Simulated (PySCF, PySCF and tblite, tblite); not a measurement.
# C7H14O: conformers and averaged spectra

Aim: find the conformers of C7H14O (`CCC1CCOCC1`), weigh them, and average their properties.

Computed with tblite 0.8.0 (tight binding) and PySCF 2.14.0 (DFT, with response routines of our own); each step states its level. Atoms count from 0 throughout.

## 1. The molecule as given

22 atoms, charge 0, multiplicity 1; geometry from: MMFF94s geometry.

Bonds of the start (Å): C0–C1 1.52, C0–H10 1.09, C0–H8 1.09, C0–H9 1.10, C1–C2 1.52, C1–H11 1.10, C1–H12 1.12, C2–C3 1.53, C2–C7 1.54, C2–H13 1.10, C3–C4 1.52, C3–H14 1.09, C3–H15 1.12, C4–H16 1.09, C4–H17 1.10, C4–O5 1.43, C6–C7 1.53, C6–H18 1.09, C6–H19 1.09, C7–H20 1.09, C7–H21 1.09, O5–C6 1.43.

## 2. GFN2-xTB relaxation, conformer 1

The job: settings as JSON, then the geometry in Å.

```
{"job": {"xc": "GFN2-xTB", "basis": "xTB", "kind": "relax"}, "charge": 0, "multiplicity": 1}
C      2.751700     0.249100    -0.143700
C      1.606400    -0.525000     0.499000
C      0.250800    -0.291200    -0.144400
C     -0.815100    -1.208200     0.464300
C     -2.200500    -0.920100    -0.079400
O     -2.547700     0.449600     0.117900
C     -1.646800     1.336600    -0.555700
C     -0.219000     1.175200    -0.023200
H      3.706700    -0.040800     0.300900
H      2.620100     1.328100     0.008800
H      2.789100     0.049100    -1.219300
H      1.849600    -1.601000     0.449700
H      1.564000    -0.274900     1.585200
H      0.326500    -0.535100    -1.218000
H     -0.560300    -2.256500     0.292900
H     -0.834100    -1.062400     1.571900
H     -2.946100    -1.528000     0.429600
H     -2.258200    -1.158300    -1.156300
H     -1.697000     1.154000    -1.626000
H     -1.988100     2.358600    -0.368800
H      0.437400     1.848800    -0.574500
H     -0.200000     1.471800     1.029500
```

Run with:

```console
$ OMP_NUM_THREADS=1 python ens_run.py task.json out
```

This one command runs the whole study; its stages follow in the order run.

Output:

```text
step      E/eV     max force
  0    -713.11621    1.014
  1    -713.15981    0.291
  2    -713.16671    0.275
  3    -713.17713    0.181
  4    -713.18174    0.131
  5    -713.18499    0.100
  6    -713.18648    0.069
  7    -713.18726    0.054
  8    -713.18761    0.039
  9    -713.18761    0.039
 10    -713.18776    0.035
 11    -713.18815    0.028
 12    -713.18830    0.032
 13    -713.18866    0.030
 14    -713.18882    0.023
 15    -713.18896    0.021
 16    -713.18909    0.025
 17    -713.18927    0.030
 18    -713.18945    0.028
 19    -713.18959    0.030
 20    -713.18969    0.028
 21    -713.18981    0.028
 22    -713.18997    0.031
 23    -713.19016    0.031
 24    -713.19034    0.035
 25    -713.19053    0.032
 26    -713.19071    0.030
 27    -713.19089    0.033
 28    -713.19105    0.033
 29    -713.19120    0.031
 30    -713.19134    0.028
 31    -713.19146    0.024
 32    -713.19156    0.021
 33    -713.19164    0.022
 34    -713.19172    0.020
 35    -713.19179    0.017
 36    -713.19185    0.013
 37    -713.19188    0.012
 38    -713.19192    0.013
 39    -713.19195    0.012
 40    -713.19197    0.011
 41    -713.19199    0.010
 42    -713.19202    0.011
 43    -713.19205    0.012
 44    -713.19208    0.013
 45    -713.19211    0.009
 46    -713.19213    0.009
 47    -713.19215    0.010
 48    -713.19217    0.010
 49    -713.19219    0.010
 50    -713.19221    0.011
 51    -713.19223    0.012
 52    -713.19227    0.013
 53    -713.19231    0.016
 54    -713.19236    0.018
 55    -713.19240    0.015
 56    -713.19245    0.013
 57    -713.19248    0.013
 58    -713.19251    0.013
 59    -713.19253    0.014
 60    -713.19254    0.010
 61    -713.19256    0.009
 62    -713.19257    0.007
 63    -713.19257    0.007
 64    -713.19258    0.007
 65    -713.19259    0.005
 66    -713.19259    0.005
 67    -713.19260    0.007
 68    -713.19261    0.011
 69    -713.19262    0.013
 70    -713.19264    0.009
 71    -713.19265    0.007
 72    -713.19266    0.008
 73    -713.19266    0.008
 74    -713.19268    0.009
 75    -713.19269    0.008
 76    -713.19270    0.008
 77    -713.19271    0.007
 78    -713.19272    0.009
 79    -713.19274    0.010
 80    -713.19276    0.010
 81    -713.19278    0.009
 82    -713.19279    0.008
 83    -713.19280    0.007
 84    -713.19281    0.006
 85    -713.19282    0.004
 86    -713.19282    0.003
```

Relaxing gained 0.077 eV and moved the atoms by 0.07 Å on average (rms).

**GFN2-xTB relaxation, conformer 2**

The job: settings as JSON, then the geometry in Å.

```
{"job": {"xc": "GFN2-xTB", "basis": "xTB", "kind": "relax"}, "charge": 0, "multiplicity": 1}
C      2.464000    -0.094300     0.645600
C      1.692400    -0.426700    -0.638800
C      0.183300    -0.224500    -0.578300
C     -0.526500    -1.104300     0.445000
C     -2.029000    -0.849100     0.461300
O     -2.303600     0.531900     0.696500
C     -1.743400     1.381900    -0.311500
C     -0.219400     1.247700    -0.347900
H      2.132200    -0.710500     1.489500
H      2.335800     0.960500     0.921700
H      3.522000    -0.279100     0.499900
H      2.107300     0.167100    -1.446400
H      1.895800    -1.477500    -0.873700
H     -0.203300    -0.511700    -1.574200
H     -0.335000    -2.161000     0.247200
H     -0.140200    -0.890600     1.466900
H     -2.506100    -1.424100     1.252200
H     -2.487700    -1.151800    -0.496100
H     -2.195900     1.140000    -1.271300
H     -2.012900     2.411800    -0.057900
H      0.181500     1.889000    -1.136900
H      0.178100     1.594500     0.606200
```

Output:

```text
step      E/eV     max force
  0    -713.08764    0.957
  1    -713.12483    0.316
  2    -713.13093    0.289
  3    -713.14117    0.200
  4    -713.14625    0.188
  5    -713.14932    0.088
  6    -713.15047    0.078
  7    -713.15124    0.051
  8    -713.15172    0.046
  9    -713.15208    0.044
 10    -713.15242    0.049
 11    -713.15282    0.045
 12    -713.15320    0.047
 13    -713.15349    0.035
 14    -713.15349    0.035
 15    -713.15361    0.030
 16    -713.15388    0.026
 17    -713.15398    0.026
 18    -713.15422    0.026
 19    -713.15435    0.025
 20    -713.15449    0.027
 21    -713.15463    0.025
 22    -713.15482    0.030
 23    -713.15501    0.034
 24    -713.15519    0.030
 25    -713.15535    0.025
 26    -713.15551    0.024
 27    -713.15566    0.031
 28    -713.15581    0.029
 29    -713.15594    0.025
 30    -713.15603    0.026
 31    -713.15609    0.022
 32    -713.15614    0.014
 33    -713.15619    0.015
 34    -713.15623    0.015
 35    -713.15629    0.018
 36    -713.15634    0.018
 37    -713.15641    0.019
 38    -713.15648    0.017
 39    -713.15654    0.017
 40    -713.15658    0.014
 41    -713.15661    0.011
 42    -713.15664    0.012
 43    -713.15667    0.013
 44    -713.15670    0.012
 45    -713.15671    0.007
 46    -713.15672    0.005
 47    -713.15672    0.005
 48    -713.15673    0.006
 49    -713.15673    0.004
 50    -713.15673    0.003
```

Gain 0.069 eV; displacement 0.05 Å root mean square.

## 3. GFN2-xTB relaxation, conformer 3

The job: settings as JSON, then the geometry in Å.

```
{"job": {"xc": "GFN2-xTB", "basis": "xTB", "kind": "relax"}, "charge": 0, "multiplicity": 1}
C      2.476800    -0.660900     0.346300
C      1.337300     0.370500     0.382700
C      0.309400     0.180000    -0.727300
C     -0.479300    -1.130500    -0.647500
C     -1.503300    -1.121100     0.498000
O     -2.400600    -0.017300     0.341500
C     -1.719700     1.242200     0.386100
C     -0.696500     1.354700    -0.736100
H      3.239600    -0.407200     1.087900
H      2.939500    -0.679000    -0.634000
H      2.105300    -1.665700     0.579000
H      0.867000     0.325500     1.382000
H      1.785500     1.364500     0.309800
H      0.845700     0.196400    -1.688700
H     -1.020700    -1.265800    -1.584000
H      0.186900    -1.996400    -0.521000
H     -1.022800    -1.073100     1.478600
H     -2.102500    -2.040700     0.459500
H     -2.476300     2.027500     0.289200
H     -1.249100     1.369700     1.379100
H     -1.246600     1.329300    -1.691200
H     -0.185900     2.316900    -0.690800
```

Output:

```text
step      E/eV     max force
  0    -713.05336    0.846
  1    -713.08377    0.325
  2    -713.09235    0.294
  3    -713.10264    0.231
  4    -713.10798    0.191
  5    -713.11102    0.096
  6    -713.11243    0.072
  7    -713.11323    0.059
  8    -713.11359    0.039
  9    -713.11359    0.039
 10    -713.11372    0.028
 11    -713.11392    0.029
 12    -713.11401    0.036
 13    -713.11422    0.033
 14    -713.11433    0.030
 15    -713.11441    0.021
 16    -713.11447    0.017
 17    -713.11454    0.019
 18    -713.11460    0.023
 19    -713.11466    0.022
 20    -713.11471    0.019
 21    -713.11477    0.016
 22    -713.11484    0.018
 23    -713.11492    0.023
 24    -713.11500    0.021
 25    -713.11507    0.017
 26    -713.11513    0.019
 27    -713.11518    0.016
 28    -713.11521    0.015
 29    -713.11524    0.015
 30    -713.11526    0.012
 31    -713.11529    0.013
 32    -713.11532    0.012
 33    -713.11535    0.014
 34    -713.11539    0.014
 35    -713.11544    0.014
 36    -713.11550    0.016
 37    -713.11555    0.014
 38    -713.11561    0.016
 39    -713.11567    0.018
 40    -713.11571    0.014
 41    -713.11575    0.012
 42    -713.11577    0.010
 43    -713.11581    0.014
 44    -713.11585    0.016
 45    -713.11591    0.018
 46    -713.11597    0.019
 47    -713.11603    0.019
 48    -713.11610    0.017
 49    -713.11616    0.021
 50    -713.11623    0.022
 51    -713.11631    0.024
 52    -713.11640    0.022
 53    -713.11650    0.021
 54    -713.11660    0.022
 55    -713.11669    0.022
 56    -713.11677    0.022
 57    -713.11685    0.020
 58    -713.11693    0.018
 59    -713.11700    0.021
 60    -713.11707    0.020
 61    -713.11715    0.022
 62    -713.11722    0.017
 63    -713.11726    0.023
 64    -713.11731    0.026
 65    -713.11736    0.018
 66    -713.11741    0.013
 67    -713.11743    0.011
 68    -713.11747    0.017
 69    -713.11751    0.018
 70    -713.11756    0.016
 71    -713.11759    0.012
 72    -713.11762    0.012
 73    -713.11764    0.011
 74    -713.11766    0.010
 75    -713.11767    0.009
 76    -713.11769    0.008
 77    -713.11771    0.009
 78    -713.11772    0.008
 79    -713.11773    0.007
 80    -713.11774    0.005
 81    -713.11775    0.007
 82    -713.11776    0.007
 83    -713.11777    0.005
 84    -713.11777    0.005
 85    -713.11778    0.005
 86    -713.11779    0.006
 87    -713.11779    0.006
 88    -713.11780    0.006
 89    -713.11780    0.005
 90    -713.11781    0.005
 91    -713.11781    0.005
 92    -713.11781    0.003
```

Gain 0.064 eV; displacement 0.11 Å root mean square.

## 4. DFT optimisation, start 1: PBE0-D3(BJ)/def2-SVP

The job: settings as JSON, then the geometry in Å.

```
{"job": {"kind": "geom", "xc": "PBE0", "basis": "def2-SVP", "d3": "d3bj", "grid": 1, "maxiter": 40}, "charge": 0, "multiplicity": 1}
C      2.749856     0.222118    -0.192896
C      1.616394    -0.512100     0.513935
C      0.245022    -0.271314    -0.123505
C     -0.808663    -1.195255     0.494938
C     -2.180985    -0.908425    -0.114654
O     -2.565157     0.434759     0.062060
C     -1.646473     1.318933    -0.536052
C     -0.239133     1.171195     0.044775
H      3.706100    -0.053658     0.245776
H      2.635996     1.299225    -0.103913
H      2.771449    -0.036293    -1.249475
H      1.822853    -1.585098     0.488749
H      1.584016    -0.207751     1.562534
H      0.315608    -0.492504    -1.195942
H     -0.549384    -2.241816     0.327226
H     -0.855052    -1.018673     1.571498
H     -2.956575    -1.505894     0.369457
H     -2.163701    -1.152351    -1.189896
H     -1.614476     1.140974    -1.623892
H     -2.039865     2.321677    -0.354917
H      0.426592     1.869364    -0.462581
H     -0.264831     1.422273     1.107143
```

Output:

```text
step      E/eV     max force
  0     -9517.10258   0.9526
  1     -9517.15742   0.2175
  2     -9517.15840   0.0773
  3     -9517.15939   0.0318
  4     -9517.15965   0.0116
```

Wall time 83 s (1 thread of Arm Neoverse V2, shared host); peak memory 0.78 GiB.

Relaxing gained 0.057 eV and moved the atoms by 0.05 Å on average (rms).

## 5. DFT optimisation, start 2: PBE0-D3(BJ)/def2-SVP

The job: settings as JSON, then the geometry in Å.

```
{"job": {"kind": "geom", "xc": "PBE0", "basis": "def2-SVP", "d3": "d3bj", "grid": 1, "maxiter": 40}, "charge": 0, "multiplicity": 1}
C      2.459927    -0.099490     0.627497
C      1.691496    -0.435988    -0.645742
C      0.174687    -0.218043    -0.574750
C     -0.511682    -1.085257     0.483145
C     -2.019784    -0.831802     0.443335
O     -2.332063     0.524764     0.659914
C     -1.739628     1.360799    -0.306910
C     -0.214778     1.238517    -0.311950
H      2.127417    -0.713331     1.460258
H      2.338950     0.947067     0.893843
H      3.520588    -0.286932     0.474162
H      2.084935     0.172352    -1.464220
H      1.873544    -1.483603    -0.898982
H     -0.232956    -0.501384    -1.555032
H     -0.313777    -2.143283     0.304250
H     -0.143222    -0.822075     1.475144
H     -2.530591    -1.382169     1.236534
H     -2.422754    -1.156257    -0.530433
H     -2.132854     1.111793    -1.306542
H     -2.050413     2.375729    -0.049361
H      0.202238     1.894804    -1.077423
H      0.160308     1.553175     0.662415
```

Output:

```text
step      E/eV     max force
  0     -9517.07722   0.9217
  1     -9517.12795   0.1778
  2     -9517.12943   0.0114
```

Wall time 51 s (1 thread of Arm Neoverse V2, shared host); peak memory 0.79 GiB.

Gain 0.052 eV; displacement 0.03 Å root mean square.

## 6. DFT optimisation, start 3: PBE0-D3(BJ)/def2-SVP

The job: settings as JSON, then the geometry in Å.

```
{"job": {"kind": "geom", "xc": "PBE0", "basis": "def2-SVP", "d3": "d3bj", "grid": 1, "maxiter": 40}, "charge": 0, "multiplicity": 1}
C      2.517912    -0.613234     0.300300
C      1.320532     0.320779     0.436445
C      0.307838     0.155398    -0.704054
C     -0.503620    -1.143878    -0.612120
C     -1.547013    -1.075088     0.504076
O     -2.412191     0.027507     0.357558
C     -1.705073     1.246304     0.368117
C     -0.685548     1.323770    -0.768673
H      3.229251    -0.431985     1.102873
H      3.023927    -0.449621    -0.648913
H      2.211944    -1.655250     0.349875
H      0.841542     0.147622     1.400556
H      1.680777     1.352619     0.429701
H      0.876474     0.140347    -1.642002
H     -1.025631    -1.296484    -1.559193
H      0.148502    -2.000399    -0.442655
H     -1.051674    -1.030937     1.486625
H     -2.189217    -1.958609     0.481155
H     -2.461598     2.026987     0.259701
H     -1.200486     1.379022     1.337729
H     -1.226484     1.275399    -1.716335
H     -0.160573     2.279116    -0.721619
```

Output:

```text
step      E/eV     max force
  0     -9517.02835   0.8031
  1     -9517.07442   0.2519
  2     -9517.07355   0.1046
  3     -9517.07629   0.0319
  4     -9517.07438   0.3113
  5     -9517.07710   0.0308
  6     -9517.07796   0.1029
  7     -9517.07800   0.0281
  8     -9517.07820   0.0208
```

Run time: 2.4 min. Hardware: 1 thread of Arm Neoverse V2, shared host; peak memory 0.79 GiB.

The energy fell by 0.050 eV, and the atoms moved 0.08 Å (root mean square).

## 7. Shieldings, conformer 1: PBE0/pcSseg-1

The job: settings as JSON, then the geometry in Å.

```
{"job": {"xc": "PBE0", "basis": "pcSseg-1", "kind": "nmr", "pop": true}, "charge": 0, "multiplicity": 1}
C      2.753136     0.248692    -0.154808
C      1.617818    -0.528306     0.493626
C      0.242732    -0.286297    -0.123619
C     -0.820220    -1.201350     0.483877
C     -2.197456    -0.898044    -0.084400
O     -2.550574     0.448205     0.090665
C     -1.647905     1.318820    -0.537171
C     -0.232530     1.162211    -0.002258
H      3.723039    -0.013910     0.293967
H      2.626680     1.336489    -0.041533
H      2.818054     0.033704    -1.234192
H      1.836639    -1.609160     0.437611
H      1.568516    -0.288654     1.571761
H      0.308984    -0.524838    -1.204628
H     -0.567117    -2.260536     0.308482
H     -0.846216    -1.051678     1.577980
H     -2.974334    -1.496870     0.414329
H     -2.218768    -1.159351    -1.165010
H     -1.649372     1.140954    -1.634823
H     -2.023514     2.339396    -0.369192
H      0.438736     1.849609    -0.542059
H     -0.216737     1.460301     1.061763
```

Output:

```text
coarse grid: 17368 points
cycle   1  E = -349.7959742375  dE =  8.674e-01  |g| = 6.068e-01  |ddm| = 3.983e+00
cycle   2  E = -349.7408153542  dE =  5.516e-02  |g| = 8.266e-01  |ddm| = 1.346e+00
cycle   3  E = -349.8751047825  dE = -1.343e-01  |g| = 8.970e-02  |ddm| = 8.606e-01
cycle   4  E = -349.8763609024  dE = -1.256e-03  |g| = 3.692e-02  |ddm| = 8.825e-02
cycle   5  E = -349.8766619046  dE = -3.010e-04  |g| = 7.152e-03  |ddm| = 3.711e-02
cycle   6  E = -349.8766719175  dE = -1.001e-05  |g| = 2.009e-03  |ddm| = 8.629e-03
cycle   7  E = -349.8766728571  dE = -9.396e-07  |g| = 3.112e-04  |ddm| = 1.882e-03
final grid: 164872 points
cycle   8  E = -349.9382247942  dE = -5.750e-05  |g| = 1.274e-02  |ddm| = 3.892e-02
cycle   9  E = -349.9381954657  dE =  2.933e-05  |g| = 1.787e-02  |ddm| = 2.244e-02
cycle  10  E = -349.9382590091  dE = -6.354e-05  |g| = 1.489e-03  |ddm| = 1.357e-02
cycle  11  E = -349.9382594714  dE = -4.622e-07  |g| = 2.470e-04  |ddm| = 1.574e-03
cycle  12  E = -349.9382594834  dE = -1.207e-08  |g| = 6.235e-05  |ddm| = 3.031e-04
cycle  13  E = -349.9382594841  dE = -7.103e-10  |g| = 2.767e-05  |ddm| = 8.738e-05
converged SCF energy = -349.9382594841

GIAO shielding tensors (ppm)
atom      isotropic    diamagn.    paramagn.     s11        s22        s33       span
  0 C      171.569     245.586     -74.017    158.075    171.574    185.059     26.984
  1 C      151.317     246.297     -94.980    138.623    144.012    171.315     32.692
  2 C      146.099     249.098    -102.999    130.170    145.505    162.623     32.453
  3 C      147.790     248.949    -101.159    138.603    146.044    158.722     20.120
  4 C      115.140     244.521    -129.381     91.318    100.418    153.684     62.366
  5 O      285.102     394.308    -109.206    228.429    296.004    330.874    102.446
  6 C      115.178     244.760    -129.582     90.875    100.616    154.044     63.169
  7 C      151.205     250.163     -98.958    138.859    153.100    161.657     22.798
  8 H       30.205      27.000       3.206     25.532     27.287     37.796     12.264
  9 H       30.150      29.845       0.305     25.048     30.006     35.395     10.348
 10 H       30.613      29.430       1.183     26.284     28.628     36.927     10.644
 11 H       30.015      31.365      -1.350     24.811     29.930     35.304     10.494
 12 H       30.346      31.657      -1.311     25.942     30.184     34.911      8.969
 13 H       30.403      34.552      -4.149     27.004     30.069     34.137      7.133
 14 H       30.203      31.777      -1.574     26.073     28.763     35.774      9.701
 15 H       30.160      31.825      -1.665     26.305     29.300     34.874      8.569
 16 H       27.406      27.806      -0.399     22.698     26.457     33.064     10.367
 17 H       28.062      29.574      -1.512     23.167     27.654     33.364     10.197
 18 H       28.118      29.905      -1.786     23.074     27.896     33.385     10.311
 19 H       27.354      28.269      -0.915     22.533     26.615     32.913     10.380
 20 H       29.901      32.837      -2.936     24.781     30.022     34.901     10.120
 21 H       30.430      32.403      -1.973     26.564     29.409     35.317      8.753
```

It took 33 s on 1 thread of Arm Neoverse V2, shared host; peak memory 1.3 GiB.

This run: HOMO -7.17 eV, LUMO 1.49 eV; dipole 1.48 D.

## 8. Single-point energy, conformer 1: PBE0/def2-SVPD

Changed since step 7:

```diff
@@ -1,2 +1,2 @@
-{"job": {"xc": "PBE0", "basis": "pcSseg-1", "kind": "nmr", "pop": true}, "charge": 0, "multiplicity": 1}
+{"job": {"xc": "PBE0", "basis": "def2-SVPD", "kind": "sp"}, "charge": 0, "multiplicity": 1}
 C      2.753136     0.248692    -0.154808
```

Output:

```text
coarse grid: 17368 points
cycle   1  E = -349.6167789069  dE =  7.889e-01  |g| = 5.755e-01  |ddm| = 7.240e+00
cycle   2  E = -349.5550754193  dE =  6.170e-02  |g| = 8.152e-01  |ddm| = 2.272e+00
cycle   3  E = -349.6917837029  dE = -1.367e-01  |g| = 9.261e-02  |ddm| = 1.348e+00
cycle   4  E = -349.6932248993  dE = -1.441e-03  |g| = 3.721e-02  |ddm| = 1.965e-01
cycle   5  E = -349.6935427771  dE = -3.179e-04  |g| = 7.696e-03  |ddm| = 8.045e-02
cycle   6  E = -349.6935552672  dE = -1.249e-05  |g| = 2.155e-03  |ddm| = 2.569e-02
cycle   7  E = -349.6935563840  dE = -1.117e-06  |g| = 3.245e-04  |ddm| = 4.179e-03
final grid: 164872 points
cycle   8  E = -349.7535514500  dE = -7.291e-05  |g| = 1.190e-02  |ddm| = 2.653e-01
cycle   9  E = -349.7535246923  dE =  2.676e-05  |g| = 1.670e-02  |ddm| = 4.747e-02
cycle  10  E = -349.7535826673  dE = -5.797e-05  |g| = 1.508e-03  |ddm| = 2.601e-02
cycle  11  E = -349.7535831597  dE = -4.924e-07  |g| = 2.910e-04  |ddm| = 2.746e-03
cycle  12  E = -349.7535831776  dE = -1.789e-08  |g| = 7.589e-05  |ddm| = 9.154e-04
cycle  13  E = -349.7535831787  dE = -1.165e-09  |g| = 3.151e-05  |ddm| = 3.034e-04
cycle  14  E = -349.7535831790  dE = -2.409e-10  |g| = 2.794e-06  |ddm| = 5.646e-05
converged SCF energy = -349.7535831790
```

It took 26 s on 1 thread of Arm Neoverse V2, shared host; peak memory 1.1 GiB.

This run: HOMO -7.23 eV, LUMO 0.77 eV; dipole 1.52 D.

[end of part 1 of 3]
